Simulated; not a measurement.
## Hf2Pd2Se2Br2O3: the effect of Hubbard term

Hf2Pd2Se2Br2O3:

```
Hf Pd Se Br O
1.0
     7.67722   -1.70971    0.00000
     7.67722    1.70971    0.00000
    -3.99941    0.00000   12.58754
Hf Pd Se Br O
2 2 2 2 3
Direct
  0.05486 0.05486 0.93856
  0.39372 0.39372 0.71691
  0.82080 0.82080 0.49036
  0.67714 0.67714 0.25693
  0.07768 0.07768 0.15435
  0.21009 0.21009 0.41200
  0.41355 0.41355 0.95480
  0.75396 0.75396 0.71349
  0.40299 0.40299 0.57873
  0.61446 0.61446 0.92698
  0.96906 0.96906 0.77831
```

The cell was built by a generator and needn't be a form met in nature.

Alike in all runs:

* Program: an electronic-structure code
* Task: projected density of states
* Functional: PBE
* Potentials or basis: built-in PAW
* Cutoff: 420 eV (not typed: the program's choice for these potentials)
* k mesh: 8 × 8 × 2
* Occupations: fermi-dirac, width 0.05 eV
* Spin: no spin polarisation
* Hubbard projectors: ortho-atomic (the default)
* Double counting: fll (the default)

```tsv
Hubbard term	gap on the mesh (eV)	pressure (GPa)	largest force (eV/Å)
Hf d U = 2 eV, Pd d U = 2 eV	1.06	0.6	0.18
Hf d U = 4 eV, Pd d U = 4 eV	1.20	1.3	0.37
Hf d U = 6 eV, Pd d U = 6 eV	1.27	2.1	0.56
Hf d U = 8 eV, Pd d U = 8 eV	?	?	?
```

**Question.** What does the run with Hubbard term Hf d U = 8 eV, Pd d U = 8 eV give?

**Answer.** gap on the mesh 1.29 eV; pressure 3.0 GPa; largest force 0.76 eV/Å.

Worked out: A straight line through the other rows of the gap on the mesh, of slope 0.0525 eV per eV, extrapolates to 1.39 eV, against the run's 1.29. A straight line through the other rows of the pressure, of slope 0.375 GPa per eV, extrapolates to 2.8 GPa, against the run's 3.0. A straight line through the other rows of the largest force, of slope 0.095 eV/Å per eV, extrapolates to 0.75 eV/Å, against the run's 0.76.

Caveats: spin-orbit coupling is left out, which moves the levels of the heavy elements; the density of states is complete only up to the lowest level of the last band computed.

A k mesh can miss the band edges.

Run times: 4 timed runs behind this (inputs of 11 atoms) took 2.2 to 2.4 min of wall time each, on 8 threads of Arm Neoverse V2. Launch command: `dft run input.yaml --threads 8 --pin off --max-ram 20480MiB --backend cpu --events-out ev --progress --plain --runs-dir out`. The hosts were shared with other jobs. The program was a development build.
